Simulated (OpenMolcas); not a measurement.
# Dy²⁺ in Cs2NaYBr6: CASSCF levels and susceptibility

Which state of Dy²⁺ lies lowest among these ligands, how large is the field, and what χT follows?

The numbers are computed with OpenMolcas 26.06 (state-averaged CASSCF, spin-orbit coupling by RASSI with atomic mean-field integrals), except any that are marked as measured or tabulated.

### 1 The system

```
Species                           : Dy²⁺ (dysprosium, Z = 66, 64 electrons)
Basis                             : ANO-RCC-VDZP [7s6p4d2f1g], 230 functions with the ligands
Scalar Hamiltonian                : DKH2, point nucleus
Inactive shells                   : 1s 2s 2p 3s 3p 3d 4s 4p 4d 5s 5p of the metal, and all ligand shells
Active space                      : 10 electrons in 7 orbitals (4f)
Some configurations of this space : 4f¹⁰
Orbitals                          : optimised for the highest spin of each parity, averaged over all roots
```

Outer shells as boxes (Hund's rule):

4f10
```
4f [↑↓][↑↓][↑↓][↑ ][↑ ][↑ ][↑ ]
```

Dy²⁺ is taken with its 6 nearest bromide ions at 2.765 Å, on the cation site of Cs2NaYBr6 (a = 11.3047 Å). The rest of the host is ab initio model potentials to 7.6 Å and point charges beyond; the distance is set by hand, nothing relaxes, and no local charge compensation is placed. Ligand basis ANO-RCC-VDZP.

```xyz
15

Dy    0.0000    0.0000    0.0000
Br    2.7650    0.0000    0.0000
Br    0.0000    2.7650    0.0000
Br   -2.7650    0.0000    0.0000
Br    0.0000   -2.7650    0.0000
Br    0.0000    0.0000    2.7650
Br    0.0000    0.0000   -2.7650
Cs    2.8262   -2.8262   -2.8262
Cs   -2.8262    2.8262    2.8262
Cs    2.8262   -2.8262    2.8262
Cs   -2.8262    2.8262   -2.8262
Cs    2.8262    2.8262   -2.8262
Cs   -2.8262   -2.8262    2.8262
Cs    2.8262    2.8262    2.8262
Cs   -2.8262   -2.8262   -2.8262
```

Each step is its own input file, run in one work folder so that later steps find the files of earlier ones. Labels, J, g values, rates, χT and fits are worked out afterwards by a script from the matrices that RASSI stores.

### 2 GATEWAY and SEWARD: basis and integrals

Contents of a.inp:

```
&GATEWAY
Basis set
Dy.ANO-RCC-VDZP.
Dy1 0.0 0.0 0.0 Angstrom
End of basis
Basis set
Br.ANO-RCC-VDZP.
L1 2.765000 0.000000 0.000000 Angstrom
L2 0.000000 2.765000 0.000000 Angstrom
L3 0.000000 0.000000 2.765000 Angstrom
End of basis
Basis set
Cs.EMB-AIMP.Al-Abdalla.0s.0s.ECP.Cs2NaYBr6.
PseudoCharge
* 4 symmetry-unique lattice sites within 7.6 angstrom
End of basis
Basis set
Na.EMB-AIMP.Al-Abdalla.0s.0s.ECP.Cs2NaYBr6.
PseudoCharge
* 3 symmetry-unique lattice sites within 7.6 angstrom
End of basis
Basis set
Br.EMB-AIMP.Al-Abdalla.0s.0s.ECP.Cs2NaYBr6.
PseudoCharge
* 12 symmetry-unique lattice sites within 7.6 angstrom
End of basis
Symmetry
XYZ
AngMom=0.0 0.0 0.0
AMFI
RICD
XField
1570 Angstrom 0
* Evjen-weighted lattice charges
&SEWARD
```

The run is started by

```sh
$ OMP_NUM_THREADS=1 MOLCAS_MEM=2457 MOLCAS_PROJECT=a pymolcas a.inp > a.log
```

What it wrote:

```text
Basis set label: DY.ANO-RCC...7S6P4D2F1G.

      Electronic valence basis set:
      ------------------
      Associated Effective Charge  66.000000 au
      Associated Actual Charge     66.000000 au
      Nuclear Model: Point charge

      Shell  nPrim  nBasis  Cartesian Spherical Contaminant
         s      25       7        X
         p      22       6        X
         d      15       4                 X
         f      11       2                 X
         g       4       1                 X
                  Relativistic Douglas-Kroll-Hess integrals:
                    - DKH order of Hamiltonian: 2
                    - DKH order of Properties : 0
                  Atomic mean-field integrals
```

### 3 CASSCF: quintets, 35 roots

Contents of a.inp:

```
&RASSCF
FileOrb=start.orb
Symmetry=1
Spin=5
nActEl=10 0 0
Inactive=69 66
Ras2=0 7
CIRoot=35 35 1
SDav=35
CIMx=300
Iter=150 100
PrWF=0.3
OrbListing=Nothing
MaxOrb=0
LevShft=1.0
>>> COPY $Project.JobIph JOB001
```

start.orb holds start orbitals that the driver prepared beforehand, or those of the step before.

What it wrote, cut to the lines that bear on the results:

```text
[...]
      Number of active orbitals                  7
[...]
      Spin quantum number                      2.0
[...]
      Active orbitals                            0   7
[...]
      Number of CSFs                            35
      Number of root(s) required                35
[...]
      Convergence after 16 iterations
[...]
      Natural orbitals and occupation numbers for root  1
      sym 2:   1.837002   1.000000   1.162998   1.162999   1.162998   1.837001   1.837002
      Natural orbitals and occupation numbers for root  2
      sym 2:   1.706342   1.255259   1.039060   1.407132   1.405721   1.594192   1.592294
      Natural orbitals and occupation numbers for root  3
      sym 2:   1.709067   1.253412   1.039068   1.409408   1.405157   1.594762   1.589127
::    RASSCF root number  1 Total energy: -27773.36623401
::    RASSCF root number  2 Total energy: -27773.36608912
::    RASSCF root number  3 Total energy: -27773.36608912
[...]
::    RASSCF root number 27 Total energy: -27773.24897925
::    RASSCF root number 28 Total energy: -27773.24897925
::    RASSCF root number 29 Total energy: -27773.24897925
::    RASSCF root number 30 Total energy: -27773.24867608
```

### 4 Reference wave functions, triplets, 162 roots

Contents of a.inp:

```
&RASSCF
FileOrb=start.orb
Symmetry=1
Spin=3
nActEl=10 0 0
Inactive=69 66
Ras2=0 7
CIRoot=162 162 1
SDav=210
CIMx=300
Iter=150 100
PrWF=0.3
OrbListing=Nothing
MaxOrb=0
CIOnly
LevShft=1.0
>>> COPY $Project.JobIph JOB002
```

The run is started by

```sh
$ OMP_NUM_THREADS=1 MOLCAS_MEM=2457 MOLCAS_PROJECT=a pymolcas a.inp > a.log
```

What it wrote, cut to the lines that bear on the results:

```text
[...]
      Number of active orbitals                  7
[...]
      Spin quantum number                      1.0
[...]
      Active orbitals                            0   7
[...]
      Number of CSFs                           210
      Number of root(s) required               162
[...]
      Natural orbitals and occupation numbers for root  1
      sym 2:   1.445557   1.430472   1.406682   1.423077   1.407386   1.443033   1.443793
      Natural orbitals and occupation numbers for root  2
      sym 2:   1.405238   1.423070   1.445965   1.430685   1.443854   1.405242   1.445947
      Natural orbitals and occupation numbers for root  3
      sym 2:   1.443019   1.423077   1.430474   1.406709   1.443795   1.445527   1.407399
::    RASSCF root number  1 Total energy: -27773.27792734
::    RASSCF root number  2 Total energy: -27773.27792734
::    RASSCF root number  3 Total energy: -27773.27792734
[...]
::    RASSCF root number 27 Total energy: -27773.24402440
::    RASSCF root number 28 Total energy: -27773.24402440
::    RASSCF root number 29 Total energy: -27773.24402440
::    RASSCF root number 30 Total energy: -27773.24379627
```

CIOnly: the orbitals of an earlier block are kept, and only the CI is solved.

### 5 CASSCF: singlets, 162 roots

Contents of a.inp:

```
&RASSCF
FileOrb=start.orb
Symmetry=1
Spin=1
nActEl=10 0 0
Inactive=69 66
Ras2=0 7
CIRoot=162 162 1
SDav=196
CIMx=300
Iter=150 100
PrWF=0.3
OrbListing=Nothing
MaxOrb=0
CIOnly
LevShft=1.0
>>> COPY $Project.JobIph JOB003
```

The run is started by

```sh
$ OMP_NUM_THREADS=1 MOLCAS_MEM=2457 MOLCAS_PROJECT=a pymolcas a.inp > a.log
```

What it wrote, cut to the lines that bear on the results:

```text
[...]
      Number of active orbitals                  7
[...]
      Spin quantum number                      0.0
[...]
      Active orbitals                            0   7
[...]
      Number of CSFs                           196
      Number of root(s) required               162
[...]
      Natural orbitals and occupation numbers for root  1
      sym 2:   1.710382   1.115825   1.280970   1.282742   1.315349   1.654043   1.640689
      Natural orbitals and occupation numbers for root  2
      sym 2:   1.717703   1.115192   1.315716   1.283263   1.651311   1.635790   1.281025
      Natural orbitals and occupation numbers for root  3
      sym 2:   1.643946   1.116092   1.281100   1.315167   1.282397   1.707011   1.654287
::    RASSCF root number  1 Total energy: -27773.22408831
::    RASSCF root number  2 Total energy: -27773.22408831
::    RASSCF root number  3 Total energy: -27773.22408831
[...]
::    RASSCF root number 27 Total energy: -27773.19532755
::    RASSCF root number 28 Total energy: -27773.19532755
::    RASSCF root number 29 Total energy: -27773.19522637
::    RASSCF root number 30 Total energy: -27773.19522637
```

CIOnly: the orbitals of an earlier block are kept, and only the CI is solved.

### 6 RASSI: spin-orbit coupling between the states

Contents of a.inp:

```
&RASSI
NrOfJobIphs=3 33 106 31
1 2 3 4 5 6 7 8 9 10 11 12 13 14 15 16 17 18 19 20 21 22 23 24 25 26 27
28 29 30 31 32 33
1 2 3 4 5 6 7 8 9 10 11 12 13 14 15 16 17 18 19 20 21 22 23 24 25 26 27
28 29 30 31 32 33 34 35 36 37 38 39 40 41 42 43 44 45 46 47 48 49 50 51
52 53 54 55 56 57 58 59 60 61 62 63 64 65 66 67 68 69 70 71 72 73 74 75
76 77 78 79 80 81 82 83 84 85 86 87 88 89 90 91 92 93 94 95 96 97 98 99
100 101 102 103 104 105 106
1 2 3 4 5 6 7 8 9 10 11 12 13 14 15 16 17 18 19 20 21 22 23 24 25 26 27
28 29 30 31
IphNames
JOB001
JOB002
JOB003
EJob
SpinOrbit
DIPRint=1.0
SOCoupling=1000.0
Subsets=2
Property=9
'ANGMOM' 1 'ANGMOM' 2 'ANGMOM' 3 'MLTPL  1' 1 'MLTPL  1' 2 'MLTPL  1' 3
'AMFI' 1 'AMFI' 2 'AMFI' 3
SOProperty=3
'ANGMOM' 1 'ANGMOM' 2 'ANGMOM' 3
```

The run is started by

```sh
$ OMP_NUM_THREADS=1 MOLCAS_MEM=2457 MOLCAS_PROJECT=a pymolcas a.inp > a.log
```

What it wrote:

```text
SPIN-FREE ENERGIES:
  (Shifted by EMIN (a.u.) =     -27773.3662340061)

 SF State       Relative EMIN(au)   Rel lowest level(eV)    D:o, cm**(-1)

     1             0.0000000000        0.0000000000              0.0000
     2             0.0001448832        0.0039424716             31.7982
     3             0.0001448832        0.0039424716             31.7982
     4             0.0001448832        0.0039424716             31.7982
     5             0.0002982968        0.0081170690             65.4686
     6             0.0002982968        0.0081170690             65.4686
     7             0.0003798622        0.0103365768             83.3701
     8             0.0003798622        0.0103365768             83.3701
     9             0.0003798622        0.0103365768             83.3701
    10             0.0003958333        0.0107711734             86.8754
    11             0.0005102189        0.0138837630            111.9801
    12             0.0005102189        0.0138837630            111.9801
    13             0.0005102189        0.0138837630            111.9801
    14             0.0745278848        2.0280070604          16356.9801
    15             0.0746013728        2.0300067685          16373.1088
    16             0.0746013728        2.0300067685          16373.1088
    17             0.0746013728        2.0300067685          16373.1088
    18             0.0746214654        2.0305535165          16377.5186
    19             0.0746680071        2.0318199818          16387.7333
    20             0.0746680071        2.0318199818          16387.7333
    21             0.0746680071        2.0318199818          16387.7333
    34             0.0883067684        2.4029495836          19381.0954
    35             0.0883067684        2.4029495836          19381.0954
    36             0.0883067684        2.4029495836          19381.0954
    37             0.0883265866        2.4034888634          19385.4450
    38             0.0883265866        2.4034888634          19385.4450
    39             0.0883265866        2.4034888634          19385.4450
    40             0.0884295181        2.4062897737          19408.0359
    41             0.0884887351        2.4079011506          19421.0325
    42             0.0884887351        2.4079011506          19421.0325
    43             0.0884887351        2.4079011506          19421.0325
    44             0.0885177919        2.4086918263          19427.4098
    45             0.0885177919        2.4086918263          19427.4098
    46             0.0885598904        2.4098373825          19436.6493
    47             0.0885598904        2.4098373825          19436.6493
    48             0.0885598904        2.4098373825          19436.6493
    49             0.1130102288        3.0751649857          24802.8783
    50             0.1130102288        3.0751649857          24802.8783
    51             0.1130102288        3.0751649857          24802.8783
    52             0.1130119738        3.0752124691          24803.2613
Eigenvalues of complex Hamiltonian:
   -----------------------------------
  (Shifted by EMIN (a.u.) =     -27773.3662340061)

 SO State       Relative EMIN(au)   Rel lowest level(eV)    D:o, cm**(-1)

     1            -0.0297150159        0.0000000019              0.0000
     2            -0.0297150160        0.0000000000              0.0000
     3            -0.0297003982        0.0003977698              3.2082
     4            -0.0297003982        0.0003977705              3.2082
     5            -0.0297003981        0.0003977717              3.2082
     6            -0.0296219630        0.0025320996             20.4228
     7            -0.0295203832        0.0052962289             42.7170
     8            -0.0295203832        0.0052962283             42.7170
     9            -0.0295203832        0.0052962283             42.7170
    10            -0.0295035114        0.0057553321             46.4199
    11            -0.0295035114        0.0057553322             46.4199
    12            -0.0295035115        0.0057553313             46.4199
    13            -0.0294532637        0.0071226413             57.4480
    14            -0.0294532637        0.0071226420             57.4480
    15            -0.0294126647        0.0082273963             66.3584
    16            -0.0294126647        0.0082273962             66.3584
    17            -0.0294126647        0.0082273964             66.3584
    18            -0.0104249216        0.5249102086           4233.6864
    19            -0.0104249216        0.5249102088           4233.6864
    20            -0.0104249216        0.5249102085           4233.6863
    21            -0.0104175433        0.5251109832           4235.3057
    22            -0.0104175433        0.5251109824           4235.3057
    23            -0.0104175434        0.5251109810           4235.3057
    24            -0.0103350203        0.5273565473           4253.4174
    25            -0.0103350203        0.5273565480           4253.4174
    26            -0.0103335113        0.5273976109           4253.7486
    27            -0.0103335112        0.5273976113           4253.7486
    28            -0.0103335112        0.5273976119           4253.7486
    29            -0.0103317557        0.5274453818           4254.1339
    30            -0.0103152785        0.5278937487           4257.7502
    31            -0.0103152785        0.5278937501           4257.7502
    32            -0.0103152785        0.5278937498           4257.7502
    33             0.0038066515        0.9121710410           7357.1556
    34             0.0038066514        0.9121710386           7357.1556
    35             0.0038119844        0.9123161582           7358.3261
    36             0.0038119845        0.9123161583           7358.3261
    37             0.0038119844        0.9123161579           7358.3261
    38             0.0038595761        0.9136111944           7368.7712
    39             0.0038709311        0.9139201793           7371.2634
    40             0.0038709311        0.9139201794           7371.2634
    41             0.0038709311        0.9139201795           7371.2634
Weights of the five most important spin-orbit-free states for each spin-orbit state.

 SO State  Total energy (au)           Spin-free states, spin, and weights
 -------------------------------------------------------------------------------------------------------
    1        -0.029715       4 2.0  0.2917    1 2.0  0.2602    3 2.0  0.1193    5 2.0  0.0853    6 2.0  0.0853
    2        -0.029715       2 2.0  0.2613    1 2.0  0.2602    3 2.0  0.1801    5 2.0  0.0853    6 2.0  0.0853
    3        -0.029700       2 2.0  0.3935    1 2.0  0.2337    5 2.0  0.1617    6 2.0  0.0282    7 2.0  0.0242
    4        -0.029700       3 2.0  0.3932    1 2.0  0.2337    5 2.0  0.1199    6 2.0  0.0699    9 2.0  0.0359
    5        -0.029700       4 2.0  0.3934    1 2.0  0.2337    6 2.0  0.1867    7 2.0  0.0243    8 2.0  0.0243
    6        -0.029622       6 2.0  0.2410    5 2.0  0.2410    4 2.0  0.1313    3 2.0  0.1313    2 2.0  0.1313
    7        -0.029520      13 2.0  0.1750    6 2.0  0.1682    8 2.0  0.1146    7 2.0  0.1109    3 2.0  0.0956
    8        -0.029520      11 2.0  0.1330    9 2.0  0.1243    5 2.0  0.1221    4 2.0  0.0956   12 2.0  0.0908
    9        -0.029520      12 2.0  0.1325    5 2.0  0.1320    9 2.0  0.1011    4 2.0  0.0952    7 2.0  0.0923
   10        -0.029504      10 2.0  0.2211    8 2.0  0.1822    7 2.0  0.1807    9 2.0  0.1035    3 2.0  0.0934
   11        -0.029504      10 2.0  0.2211    9 2.0  0.1848    8 2.0  0.1452    7 2.0  0.1364    2 2.0  0.0936
   12        -0.029504      10 2.0  0.2211    9 2.0  0.1781    7 2.0  0.1493    8 2.0  0.1389    4 2.0  0.0975
```

Time for these steps: 3 min (1 thread of Arm Neoverse V2, shared host).

States without spin-orbit coupling:

| state | degeneracy | E (cm-1) | free-ion L (%) |
| --- | --- | --- | --- |
| 5A2 | 1 | 0 | I (100) |
| 5T2 | 3 | 32 | I (100) |
| 5E | 2 | 65 | I (100) |
| 5T1 | 3 | 83 | I (100) |
| 5A1 | 1 | 87 | I (100) |
| 5T2 | 3 | 112 | I (100) |
| 5A2 | 1 | 16357 | F (100) |
| 5T1 | 3 | 16373 | F (100) |
| 5A1 | 1 | 16378 | S (100) |
| 5T2 | 3 | 16388 | F (100) |
| 3T1 | 3 | 19381 | K (100) |
| 3T2 | 3 | 19385 | K (100) |
| 3A2 | 1 | 19408 | K (100) |
| 3T2 | 3 | 19421 | K (100) |
| 3E | 2 | 19427 | K (100) |
| 3T1 | 3 | 19437 | K (100) |
| triplet | 8 | 24803 | H (100) |
| 3T1 | 3 | 24823 | H (100) |
| 5T2 | 3 | 25634 | G (100) |
| 5E | 2 | 25682 | G (100) |
| 5T1 | 3 | 25734 | G (100) |
| 5A1 | 1 | 25801 | G (100) |
| 3T2 | 3 | 26822 | G (100) |
| 3E | 2 | 26872 | G (99) |

With spin-orbit coupling:

```json
{"E (cm-1)": "0.0", "Degeneracy": "2", "Label": "E", "2S+1": "5", "J": "8.01", "abs mJ (%)": "2 (48)"}
{"E (cm-1)": "3.2", "Degeneracy": "3", "Label": "T1", "2S+1": "5", "J": "8.01", "abs mJ (%)": "3 (35)"}
{"E (cm-1)": "20.4", "Degeneracy": "1", "Label": "A1", "2S+1": "5", "J": "8.01", "abs mJ (%)": "0 (52)"}
{"E (cm-1)": "42.7", "Degeneracy": "3", "Label": "T1", "2S+1": "5", "J": "8.01", "abs mJ (%)": "4 (27)"}
{"E (cm-1)": "46.4", "Degeneracy": "3", "Label": "T2", "2S+1": "5", "J": "8.01", "abs mJ (%)": "5 (57)"}
{"E (cm-1)": "57.4", "Degeneracy": "2", "Label": "E", "2S+1": "5", "J": "8.01", "abs mJ (%)": "6 (48)"}
{"E (cm-1)": "66.4", "Degeneracy": "3", "Label": "T2", "2S+1": "5", "J": "8.01", "abs mJ (%)": "7 (32)"}
{"E (cm-1)": "4234", "Degeneracy": "3", "Label": "T2", "2S+1": "5", "J": "7.01", "abs mJ (%)": "2 (33)"}
{"E (cm-1)": "4235", "Degeneracy": "3", "Label": "T1", "2S+1": "5", "J": "7.01", "abs mJ (%)": "7 (34)"}
{"E (cm-1)": "4253", "Degeneracy": "2", "Label": "E", "2S+1": "5", "J": "7.01", "abs mJ (%)": "4 (50)"}
{"E (cm-1)": "4254", "Degeneracy": "3", "Label": "T2", "2S+1": "5", "J": "7.01", "abs mJ (%)": "3 (41)"}
{"E (cm-1)": "4254", "Degeneracy": "1", "Label": "A2", "2S+1": "5", "J": "7.01", "abs mJ (%)": "2 (54)"}
{"E (cm-1)": "4258", "Degeneracy": "3", "Label": "T1", "2S+1": "5", "J": "7.01", "abs mJ (%)": "5 (55)"}
{"E (cm-1)": "7357", "Degeneracy": "2", "Label": "E", "2S+1": "5", "J": "6.01", "abs mJ (%)": "0 (44)"}
{"E (cm-1)": "7358", "Degeneracy": "3", "Label": "T2", "2S+1": "5", "J": "6.01", "abs mJ (%)": "1 (51)"}
{"E (cm-1)": "7369", "Degeneracy": "1", "Label": "A2", "2S+1": "5", "J": "6.01", "abs mJ (%)": "2 (69)"}
{"E (cm-1)": "7371", "Degeneracy": "3", "Label": "T2", "2S+1": "5", "J": "6.01", "abs mJ (%)": "3 (33)"}
{"E (cm-1)": "7373", "Degeneracy": "3", "Label": "T1", "2S+1": "5", "J": "6.01", "abs mJ (%)": "4 (33)"}
{"E (cm-1)": "7375", "Degeneracy": "1", "Label": "A1", "2S+1": "5", "J": "6.01", "abs mJ (%)": "4 (87)"}
{"E (cm-1)": "9711", "Degeneracy": "3", "Label": "T1", "2S+1": "5", "J": "5.01", "abs mJ (%)": "5 (34)"}
{"E (cm-1)": "9722", "Degeneracy": "3", "Label": "T2", "2S+1": "5", "J": "5.01", "abs mJ (%)": "2 (33)"}
{"E (cm-1)": "9723", "Degeneracy": "2", "Label": "E", "2S+1": "5", "J": "5.01", "abs mJ (%)": "2 (50)"}
{"E (cm-1)": "9725", "Degeneracy": "3", "Label": "T1", "2S+1": "5", "J": "5.01", "abs mJ (%)": "3 (60)"}
{"E (cm-1)": "11537", "Degeneracy": "2", "Label": "E", "2S+1": "5", "J": "4.01", "abs mJ (%)": "2 (50)"}
```

The table of states holds 24 of 69 computed; the rest, higher up, is left out.

Powder χT (cm³ K/mol): 8.63 at 2 K, 11.09 at 5 K, 12.00 at 10 K, 12.85 at 20 K, 13.64 at 50 K, 13.83 at 100 K, 13.87 at 150 K, 13.89 at 200 K, 13.90 at 250 K, 13.90 at 300 K.

The orbitals of the open shell are 100 to 100 % metal; the Mulliken charge of the metal is +1.14 e.

Stevens parameters of the J = 8 multiplet, 66 cm⁻¹ wide (cm⁻¹): B40 = -8.584e-04, B44 = -4.290e-03, B60 = -4.853e-06, B64 = 1.020e-04.

### 7 Summary of results

```
                                            quantity                            value
                                              method                           CASSCF
                              spin-free ground state  5A2, 1-fold in its orbital part
first state of the same spin within the active space                 5T2 at 31.8 cm⁻¹
                                        lowest level   2-fold E, g = 0.00, 0.00, 0.00
                                          next level                         3.2 cm⁻¹
                                         χT at 300 K                  13.90 cm³ K/mol
                           effective moment at 300 K                         10.54 μB
```

What this shows: The spin-free ground state (5A2) comes to 100 % from free-ion I terms and keeps the highest spin of the shell. The triplets, singlets rest on orbitals optimised for another spin in at least one step, which raises them against the optimised states. Not all states of the active space went into the spin-orbit step. High states of lower spin are left out of the spin-orbit mixing, and CASSCF puts spin-flip levels too high. 
